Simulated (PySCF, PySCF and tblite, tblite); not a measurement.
# C₉H₉ClOSi: telling isomers apart by computed NMR, part 2 of 4

PySCF and tblite. Atoms count from 0. The steps go on from the part before.

### Step 8. Single-point energy, isomer B, conformer 1: PBE0/def2-SVP

What the job is given:

```
{"job": {"xc": "PBE0", "basis": "def2-SVP", "kind": "sp"}, "charge": 0, "multiplicity": 1}
C     -1.409769    -2.768510    -0.354676
C     -0.806117    -1.408399    -0.181957
C      0.583166    -1.243385    -0.144131
C      1.211454    -0.018462     0.012773
Si     3.077196     0.236869     0.068558
C      0.358095     1.071550     0.134344
O      0.719363     2.364113     0.296113
C     -0.427889     3.078342     0.368419
C     -1.529552     2.300286     0.259830
C     -1.045614     0.966104     0.103614
C     -1.619616    -0.293201    -0.056808
Cl    -3.340999    -0.443457    -0.097170
H     -2.047968    -3.008938     0.494811
H     -0.636462    -3.526599    -0.439494
H     -2.030276    -2.795500    -1.249625
H      1.197151    -2.126614    -0.243654
H      3.436660     0.831981     1.356402
H      3.708926    -1.075381    -0.083610
H      3.468578     1.123759    -1.027852
H     -0.322892     4.138074     0.498516
H     -2.552355     2.614314     0.285126
```

The program printed:

```text
coarse grid: 19688 points
cycle   1  E = -1171.7752408542  dE =  2.201e+00  |g| = 5.024e-01  |ddm| = 5.659e+00
cycle   2  E = -1171.7449068920  dE =  3.033e-02  |g| = 6.322e-01  |ddm| = 1.189e+00
cycle   3  E = -1171.8323301330  dE = -8.742e-02  |g| = 1.185e-01  |ddm| = 7.109e-01
cycle   4  E = -1171.8353586852  dE = -3.029e-03  |g| = 5.590e-02  |ddm| = 2.212e-01
cycle   5  E = -1171.8361553706  dE = -7.967e-04  |g| = 1.698e-02  |ddm| = 8.910e-02
cycle   6  E = -1171.8362243377  dE = -6.897e-05  |g| = 5.401e-03  |ddm| = 2.546e-02
cycle   7  E = -1171.8362311158  dE = -6.778e-06  |g| = 1.869e-03  |ddm| = 7.945e-03
final grid: 184104 points
cycle   8  E = -1171.9849050253  dE = -3.959e-05  |g| = 9.013e-03  |ddm| = 6.269e-02
cycle   9  E = -1171.9848854613  dE =  1.956e-05  |g| = 1.344e-02  |ddm| = 2.286e-02
cycle  10  E = -1171.9849229714  dE = -3.751e-05  |g| = 1.995e-03  |ddm| = 1.448e-02
cycle  11  E = -1171.9849238879  dE = -9.165e-07  |g| = 4.310e-04  |ddm| = 2.523e-03
cycle  12  E = -1171.9849239314  dE = -4.350e-08  |g| = 1.655e-04  |ddm| = 6.841e-04
cycle  13  E = -1171.9849239384  dE = -6.952e-09  |g| = 5.143e-05  |ddm| = 3.104e-04
cycle  14  E = -1171.9849239390  dE = -6.489e-10  |g| = 1.726e-05  |ddm| = 9.305e-05
converged SCF energy = -1171.9849239390
```

It took 22 s on 1 thread of Arm Neoverse V1, shared host.

Key values: HOMO -6.56 eV, LUMO -0.98 eV; dipole 0.24 D.

### Step 9. Boltzmann average, isomer B: properties at B97-2/6-31G*

What the job is given:

```
{"job": {"study": "conf", "smiles": "Cc1cc([SiH3])c2occc2c1Cl", "search": {"seed": 847, "n_embed": 45, "ff_keep": 10, "window": 2.5, "nmax": 2, "temps": [250, 298.15, 350], "t_ref": 298.15, "order": 0.001}, "level": {"nmr": {"xc": "B97-2", "basis": "6-31G*"}, "sp": {"xc": "PBE0", "basis": "def2-SVP"}}, "kind": "conf"}, "charge": 0, "multiplicity": 1}
C     -1.409769    -2.768510    -0.354676
C     -0.806117    -1.408399    -0.181957
C      0.583166    -1.243385    -0.144131
C      1.211454    -0.018462     0.012773
Si     3.077196     0.236869     0.068558
C      0.358095     1.071550     0.134344
O      0.719363     2.364113     0.296113
C     -0.427889     3.078342     0.368419
C     -1.529552     2.300286     0.259830
C     -1.045614     0.966104     0.103614
C     -1.619616    -0.293201    -0.056808
Cl    -3.340999    -0.443457    -0.097170
H     -2.047968    -3.008938     0.494811
H     -0.636462    -3.526599    -0.439494
H     -2.030276    -2.795500    -1.249625
H      1.197151    -2.126614    -0.243654
H      3.436660     0.831981     1.356402
H      3.708926    -1.075381    -0.083610
H      3.468578     1.123759    -1.027852
H     -0.322892     4.138074     0.498516
H     -2.552355     2.614314     0.285126
```

The program printed:

```text
conformer  sym    E(xTB)   E(DFT)   G(298.15 K)  weight  dipole/D
    1     Cs      0.000    0.000    0.000   1.0000    0.244

mean shielding (ppm) by class
class atoms           250 K   298.15 K      350 K
  0 C  0            173.399    173.399    173.399
  1 C  1             72.781     72.781     72.781
  2 C  2             70.573     70.573     70.573
  3 C  3             92.261     92.261     92.261
  4 Si 4            460.608    460.608    460.608
  5 C  5             46.958     46.958     46.958
  6 O  6            104.933    104.933    104.933
  7 C  7             59.418     59.418     59.418
  8 C  8             94.819     94.819     94.819
  9 C  9             75.285     75.285     75.285
 10 C  10            68.278     68.278     68.278
 11 Cl 11            785.11     785.11     785.11
 12 H  12,13,14      30.126     30.126     30.126
 13 H  15            25.244     25.244     25.244
 14 H  16,17,18      27.772     27.772     27.772
 15 H  19            25.028     25.028     25.028
 16 H  20            25.758     25.758     25.758
```

The search (ETKDG and KDG, MMFF94s, GFN2-xTB) embedded 45 structures, kept 1 distinct ones after the force field and 1 after xTB; 1 was carried on (window 2.5 kcal/mol at the search's own energies). Energies: PBE0/def2-SVP with D3(BJ).

Conformer by conformer (298 K):

| no. | group | mirror pair | ΔE xTB | ΔE DFT | ΔG | weight (%) | μ (D) | A, B, C (GHz) |
| --- | --- | --- | --- | --- | --- | --- | --- | --- |
| 1 | Cs | no | 0.00 | 0.00 | 0.00 | 100.0 | 0.24 | 1.10, 0.59, 0.38 |

Energies in kcal/mol. ΔG holds xTB vibrations and rotation, symmetry numbers and mirror pairs.

Shifts against references run at the same level ($^{1}$H TMS 32.53, $^{29}$Si TMS 415.6, $^{17}$O H2O 323.6, $^{13}$C TMS 195.5 ppm of shielding), by class of atoms, at 298 K:

| atoms | environment | average |
| --- | --- | --- |
| C5 | ring-fusion aromatic carbon | 148.5 |
| C7 | aromatic CH next to the ring oxygen | 136.0 |
| C10 | aromatic carbon bearing chlorine | 127.2 |
| C2 | aromatic CH | 124.9 |
| C1 | substituted aromatic carbon | 122.7 |
| C9 | ring-fusion aromatic carbon | 120.2 |
| C3 | substituted aromatic carbon | 103.2 |
| C8 | aromatic CH | 100.6 |
| C0 | methyl carbon on an aromatic ring | 22.1 |
| H19 | hydrogen on an aromatic CH next to the ring oxygen | 7.50 |
| H15 | hydrogen on an aromatic CH | 7.29 |
| H20 | hydrogen on an aromatic CH | 6.77 |
| H16, H17, H18 | hydrogen on a silicon bonded to C | 4.76 |
| H12, H13, H14 | hydrogen on a methyl carbon on an aromatic ring | 2.40 |
| Si4 | silicon bonded to C, 3 H | -45.0 |
| O6 | aromatic ring oxygen | 218.7 |
| Cl11 | chlorine bonded to C | 785 (σ) |

Effective distances for nuclear Overhauser effects, ⟨r⁻⁶⟩^(−1/6) over all pairs of two classes (Å): H12···H15 2.70; H19···H20 2.71; H15···H16 3.18.

### Step 10. GFN2-xTB relaxation, isomer C, conformer 1

What the job is given:

```
{"job": {"xc": "GFN2-xTB", "basis": "xTB", "kind": "relax"}, "charge": 0, "multiplicity": 1}
C     -3.128600    -0.784700     0.305800
C     -1.860800    -0.002900     0.129900
C     -1.933900     1.388700    -0.018700
C     -0.809500     2.171400    -0.181300
C      0.412000     1.520600    -0.192100
O      1.648500     2.073400    -0.333100
C      2.511200     1.031300    -0.278200
Cl     4.161200     1.403200    -0.423700
C      1.923100    -0.181800    -0.111300
Si     2.811500    -1.825700     0.001800
C      0.519100     0.124800    -0.049300
C     -0.633300    -0.637600     0.113700
H     -2.919700    -1.845600     0.412200
H     -3.783400    -0.643400    -0.552900
H     -3.663800    -0.444500     1.191300
H     -2.905700     1.859400    -0.004000
H     -0.871200     3.241600    -0.294800
H      3.740900    -1.940500    -1.149100
H      1.786800    -2.897700    -0.051100
H      3.552100    -1.878600     1.287800
H     -0.561900    -1.708300     0.227400
```

The program printed:

```text
step      E/eV     max force
  0    -931.15427    0.371
  1    -931.16000    0.265
  2    -931.16519    0.168
  3    -931.16561    0.124
  4    -931.16612    0.053
  5    -931.16616    0.023
  6    -931.16620    0.017
  7    -931.16622    0.012
  8    -931.16624    0.010
  9    -931.16624    0.007
 10    -931.16625    0.006
 11    -931.16626    0.005
 12    -931.16626    0.005
 13    -931.16626    0.007
 14    -931.16627    0.007
 15    -931.16627    0.006
 16    -931.16628    0.004
```

Relaxing gained 0.012 eV and moved the atoms by 0.01 Å on average (rms).

### Step 11. Shieldings, isomer C, conformer 1: B97-2/6-31G*

What the job is given:

```
{"job": {"xc": "B97-2", "basis": "6-31G*", "kind": "nmr", "pop": false}, "charge": 0, "multiplicity": 1}
C     -3.128203    -0.784966     0.305250
C     -1.860165    -0.003410     0.129838
C     -1.933627     1.388281    -0.018298
C     -0.809300     2.171290    -0.180538
C      0.412143     1.520538    -0.192164
O      1.648322     2.073742    -0.334008
C      2.511391     1.031962    -0.279512
Cl     4.160963     1.404801    -0.425938
C      1.923817    -0.181247    -0.111544
Si     2.810490    -1.825913     0.002295
C      0.519696     0.124938    -0.048820
C     -0.632433    -0.637886     0.114275
H     -2.920661    -1.846234     0.411793
H     -3.783082    -0.643035    -0.553357
H     -3.663569    -0.444594     1.190542
H     -2.905557     1.858898    -0.003634
H     -0.870746     3.241522    -0.293256
H      3.729191    -1.945631    -1.129659
H      1.803916    -2.886413    -0.049599
H      3.542028    -1.884936     1.269183
H     -0.560345    -1.708643     0.227409
```

The program printed:

```text
coarse grid: 19688 points
cycle   1  E = -1173.1697247918  dE =  2.258e+00  |g| = 6.231e-01  |ddm| = 5.020e+00
cycle   2  E = -1173.0686069400  dE =  1.011e-01  |g| = 9.069e-01  |ddm| = 1.413e+00
cycle   3  E = -1173.2576846341  dE = -1.891e-01  |g| = 1.584e-01  |ddm| = 9.887e-01
cycle   4  E = -1173.2639017259  dE = -6.217e-03  |g| = 6.270e-02  |ddm| = 2.531e-01
cycle   5  E = -1173.2647122435  dE = -8.105e-04  |g| = 2.489e-02  |ddm| = 7.970e-02
cycle   6  E = -1173.2648410708  dE = -1.288e-04  |g| = 5.610e-03  |ddm| = 2.779e-02
cycle   7  E = -1173.2648487540  dE = -7.683e-06  |g| = 1.939e-03  |ddm| = 8.941e-03
final grid: 184104 points
cycle   8  E = -1173.1426341905  dE = -5.112e-05  |g| = 6.351e-03  |ddm| = 4.868e-02
cycle   9  E = -1173.1426123088  dE =  2.188e-05  |g| = 1.173e-02  |ddm| = 1.699e-02
cycle  10  E = -1173.1426432025  dE = -3.089e-05  |g| = 1.186e-03  |ddm| = 1.192e-02
cycle  11  E = -1173.1426435861  dE = -3.836e-07  |g| = 3.740e-04  |ddm| = 1.813e-03
cycle  12  E = -1173.1426436183  dE = -3.225e-08  |g| = 1.195e-04  |ddm| = 4.895e-04
cycle  13  E = -1173.1426436216  dE = -3.296e-09  |g| = 4.028e-05  |ddm| = 1.741e-04
cycle  14  E = -1173.1426436220  dE = -4.072e-10  |g| = 1.151e-05  |ddm| = 5.785e-05
converged SCF energy = -1173.1426436220

GIAO shielding tensors (ppm)
atom      isotropic    diamagn.    paramagn.     s11        s22        s33       span
  0 C      172.266     251.389     -79.123    152.056    169.073    195.669     43.612
  1 C       70.768     252.736    -181.967    -15.399     43.469    184.235    199.634
  2 C       79.116     259.522    -180.406     -7.809     69.888    175.269    183.079
  3 C       91.618     262.409    -170.792     21.723     69.925    183.204    161.481
  4 C       52.408     260.673    -208.266    -12.794     46.213    123.803    136.597
  5 O       86.720     404.094    -317.374     -6.439     57.954    208.645    215.084
  6 C       49.504     262.885    -213.382    -21.810     76.234     94.087    115.897
  7 Cl     763.841    1145.596    -381.754    575.254    709.192   1007.079    431.825
  8 C       99.225     254.480    -155.254     36.461     94.862    166.352    129.891
  9 Si     473.392     884.329    -410.936    461.002    467.316    491.858     30.856
 10 C       69.852     255.380    -185.528      9.283     32.921    167.353    158.070
 11 C       81.930     266.834    -184.904      2.592     74.534    168.664    166.072
 12 H       30.493      30.653      -0.159     25.041     31.005     35.434     10.393
 13 H       29.857      29.540       0.317     25.121     28.826     35.625     10.504
 14 H       29.862      29.544       0.318     25.101     28.854     35.632     10.530
 15 H       25.321      29.999      -4.678     20.470     25.755     29.738      9.269
 16 H       25.376      29.269      -3.893     20.492     26.911     28.726      8.235
 17 H       27.938      29.332      -1.395     23.825     27.136     32.852      9.028
 18 H       27.775      31.790      -4.015     22.882     27.823     32.620      9.738
 19 H       27.980      29.602      -1.622     24.338     26.257     33.345      9.007
 20 H       25.189      35.868     -10.680     19.412     24.899     31.256     11.844
```

It took 40 s on 1 thread of Arm Neoverse V1, shared host.

Key values: HOMO -6.05 eV, LUMO -0.60 eV; dipole 1.66 D.

### Step 12. Single-point energy, isomer C, conformer 1: PBE0/def2-SVP

Changed since step 11:

```diff
@@ -1,2 +1,2 @@
-{"job": {"xc": "B97-2", "basis": "6-31G*", "kind": "nmr", "pop": false}, "charge": 0, "multiplicity": 1}
+{"job": {"xc": "PBE0", "basis": "def2-SVP", "kind": "sp"}, "charge": 0, "multiplicity": 1}
 C     -3.128203    -0.784966     0.305250
```

The program printed:

```text
coarse grid: 19688 points
cycle   1  E = -1171.7449734860  dE =  2.232e+00  |g| = 5.985e-01  |ddm| = 5.646e+00
cycle   2  E = -1171.6473392610  dE =  9.763e-02  |g| = 8.833e-01  |ddm| = 1.510e+00
cycle   3  E = -1171.8281535234  dE = -1.808e-01  |g| = 1.392e-01  |ddm| = 1.002e+00
cycle   4  E = -1171.8325159118  dE = -4.362e-03  |g| = 6.444e-02  |ddm| = 2.414e-01
cycle   5  E = -1171.8333744783  dE = -8.586e-04  |g| = 2.224e-02  |ddm| = 8.180e-02
cycle   6  E = -1171.8334761041  dE = -1.016e-04  |g| = 5.226e-03  |ddm| = 2.716e-02
cycle   7  E = -1171.8334826060  dE = -6.502e-06  |g| = 1.789e-03  |ddm| = 9.381e-03
final grid: 184104 points
cycle   8  E = -1171.9828761048  dE = -2.897e-05  |g| = 1.113e-02  |ddm| = 5.975e-02
cycle   9  E = -1171.9828273918  dE =  4.871e-05  |g| = 1.872e-02  |ddm| = 2.999e-02
cycle  10  E = -1171.9829027922  dE = -7.540e-05  |g| = 2.343e-03  |ddm| = 2.023e-02
cycle  11  E = -1171.9829042102  dE = -1.418e-06  |g| = 4.702e-04  |ddm| = 3.322e-03
cycle  12  E = -1171.9829042609  dE = -5.063e-08  |g| = 1.345e-04  |ddm| = 6.663e-04
cycle  13  E = -1171.9829042654  dE = -4.491e-09  |g| = 3.988e-05  |ddm| = 2.291e-04
cycle  14  E = -1171.9829042658  dE = -4.004e-10  |g| = 1.619e-05  |ddm| = 7.228e-05
converged SCF energy = -1171.9829042658
```

Wall time 22 s (1 thread of Arm Neoverse V1, shared host).

This run: HOMO -6.45 eV, LUMO -0.76 eV; dipole 1.45 D.

### Step 13. Averages, isomer C: properties at B97-2/6-31G*

What the job is given:

```
{"job": {"study": "conf", "smiles": "Cc1ccc2oc(Cl)c([SiH3])c2c1", "search": {"seed": 847, "n_embed": 45, "ff_keep": 10, "window": 2.5, "nmax": 2, "temps": [250, 298.15, 350], "t_ref": 298.15, "order": 0.001}, "level": {"nmr": {"xc": "B97-2", "basis": "6-31G*"}, "sp": {"xc": "PBE0", "basis": "def2-SVP"}}, "kind": "conf"}, "charge": 0, "multiplicity": 1}
C     -3.128203    -0.784966     0.305250
C     -1.860165    -0.003410     0.129838
C     -1.933627     1.388281    -0.018298
C     -0.809300     2.171290    -0.180538
C      0.412143     1.520538    -0.192164
O      1.648322     2.073742    -0.334008
C      2.511391     1.031962    -0.279512
Cl     4.160963     1.404801    -0.425938
C      1.923817    -0.181247    -0.111544
Si     2.810490    -1.825913     0.002295
C      0.519696     0.124938    -0.048820
C     -0.632433    -0.637886     0.114275
H     -2.920661    -1.846234     0.411793
H     -3.783082    -0.643035    -0.553357
H     -3.663569    -0.444594     1.190542
H     -2.905557     1.858898    -0.003634
H     -0.870746     3.241522    -0.293256
H      3.729191    -1.945631    -1.129659
H      1.803916    -2.886413    -0.049599
H      3.542028    -1.884936     1.269183
H     -0.560345    -1.708643     0.227409
```

The program printed:

```text
conformer  sym    E(xTB)   E(DFT)   G(298.15 K)  weight  dipole/D
    1     C1      0.000    0.000    0.000   1.0000    1.454

mean shielding (ppm) by class
class atoms           250 K   298.15 K      350 K
  0 C  0            172.266    172.266    172.266
  1 C  1             70.768     70.768     70.768
  2 C  2             79.116     79.116     79.116
  3 C  3             91.618     91.618     91.618
  4 C  4             52.407     52.407     52.407
  5 O  5              86.72      86.72      86.72
  6 C  6             49.504     49.504     49.504
  7 Cl 7            763.841    763.841    763.841
  8 C  8             99.225     99.225     99.225
  9 Si 9            473.392    473.392    473.392
 10 C  10            69.852     69.852     69.852
 11 C  11             81.93      81.93      81.93
 12 H  12,13,14      30.071     30.071     30.071
 13 H  15            25.321     25.321     25.321
 14 H  16            25.376     25.376     25.376
 15 H  17,18,19      27.897     27.897     27.897
 16 H  20            25.189     25.189     25.189
```

The search (ETKDG and KDG, MMFF94s, GFN2-xTB) embedded 45 structures, kept 1 distinct ones after the force field and 1 after xTB; 1 was carried on (window 2.5 kcal/mol at the search's own energies). Energies: PBE0/def2-SVP with D3(BJ).

Conformer by conformer (298 K):

| no. | group | mirror pair | ΔE xTB | ΔE DFT | ΔG | weight (%) | μ (D) | A, B, C (GHz) |
| --- | --- | --- | --- | --- | --- | --- | --- | --- |
| 1 | C1 | no | 0.00 | 0.00 | 0.00 | 100.0 | 1.45 | 1.35, 0.47, 0.35 |

Energies in kcal/mol. ΔG holds xTB vibrations and rotation, symmetry numbers and mirror pairs.

Shifts against references run at the same level ($^{1}$H TMS 32.53, $^{29}$Si TMS 415.6, $^{17}$O H2O 323.6, $^{13}$C TMS 195.5 ppm of shielding), by class of atoms, at 298 K:

| atoms | environment | average |
| --- | --- | --- |
| C6 | aromatic carbon bearing chlorine | 146.0 |
| C4 | ring-fusion aromatic carbon | 143.1 |
| C10 | ring-fusion aromatic carbon | 125.6 |
| C1 | substituted aromatic carbon | 124.7 |
| C2 | aromatic CH | 116.4 |
| C11 | aromatic CH | 113.5 |
| C3 | aromatic CH | 103.8 |
| C8 | substituted aromatic carbon | 96.2 |
| C0 | methyl carbon on an aromatic ring | 23.2 |
| H20 | hydrogen on an aromatic CH | 7.34 |
| H15 | hydrogen on an aromatic CH | 7.21 |
| H16 | hydrogen on an aromatic CH | 7.15 |
| H17, H18, H19 | hydrogen on a silicon bonded to C | 4.63 |
| H12, H13, H14 | hydrogen on a methyl carbon on an aromatic ring | 2.46 |
| O5 | aromatic ring oxygen | 236.9 |
| Cl7 | chlorine bonded to C | 764 (σ) |
| Si9 | silicon bonded to C, 3 H | -57.8 |

Effective distances for nuclear Overhauser effects, ⟨r⁻⁶⟩^(−1/6) over all pairs of two classes (Å): H15···H16 2.48; H12···H20 2.76; H12···H15 2.86; H17···H20 3.14.

### Step 14. GFN2-xTB relaxation, isomer D, conformer 1

What the job is given:

```
{"job": {"xc": "GFN2-xTB", "basis": "xTB", "kind": "relax"}, "charge": 0, "multiplicity": 1}
C     -1.911900     1.748300    -0.059900
C     -0.773700     0.778400    -0.038300
C      0.549000     1.305600    -0.078800
C      1.653200     0.458000    -0.065900
C      3.064500     0.594700    -0.084600
Cl     3.913700     2.059200    -0.189200
C      3.596500    -0.667500    -0.038000
O      2.610700    -1.593700     0.038600
C      1.430400    -0.918600     0.021300
C      0.155600    -1.496000     0.079600
C     -0.966100    -0.633300     0.048700
Si    -2.677500    -1.448600     0.128200
H     -2.556500     1.574500    -0.925500
H     -2.513100     1.668300     0.852100
H     -1.570500     2.795100    -0.119200
H      0.694100     2.384700    -0.130400
H      4.604200    -1.058000    -0.029200
H      0.065800    -2.580900     0.134900
H     -3.401500    -0.953100     1.331500
H     -3.441700    -1.083900    -1.083400
H     -2.534300    -2.916400     0.207200
```

The program printed:

```text
step      E/eV     max force
  0    -930.86104    1.826
  1    -930.93621    0.600
  2    -930.95544    0.339
  3    -930.97405    0.276
  4    -930.98400    0.246
  5    -930.98995    0.202
  6    -930.99379    0.154
  7    -930.99732    0.152
  8    -931.00012    0.130
  9    -931.00225    0.117
 10    -931.00372    0.121
 11    -931.00481    0.102
 12    -931.00566    0.073
 13    -931.00642    0.072
 14    -931.00721    0.071
 15    -931.00805    0.061
 16    -931.00887    0.074
 17    -931.00956    0.068
 18    -931.01009    0.072
 19    -931.01049    0.059
 20    -931.01078    0.039
 21    -931.01078    0.039
 22    -931.01091    0.039
 23    -931.01114    0.036
 24    -931.01121    0.034
 25    -931.01138    0.029
 26    -931.01148    0.028
 27    -931.01160    0.027
 28    -931.01171    0.026
 29    -931.01183    0.026
 30    -931.01192    0.024
 31    -931.01200    0.022
 32    -931.01208    0.018
 33    -931.01214    0.018
 34    -931.01218    0.014
 35    -931.01221    0.015
 36    -931.01224    0.014
 37    -931.01227    0.012
 38    -931.01230    0.012
 39    -931.01232    0.011
 40    -931.01234    0.012
 41    -931.01236    0.010
 42    -931.01238    0.009
 43    -931.01239    0.006
 44    -931.01240    0.005
 45    -931.01240    0.005
 46    -931.01241    0.004
 47    -931.01241    0.004
```

Gain 0.151 eV; displacement 0.06 Å root mean square.

(Part 2 of 4 ends here.)
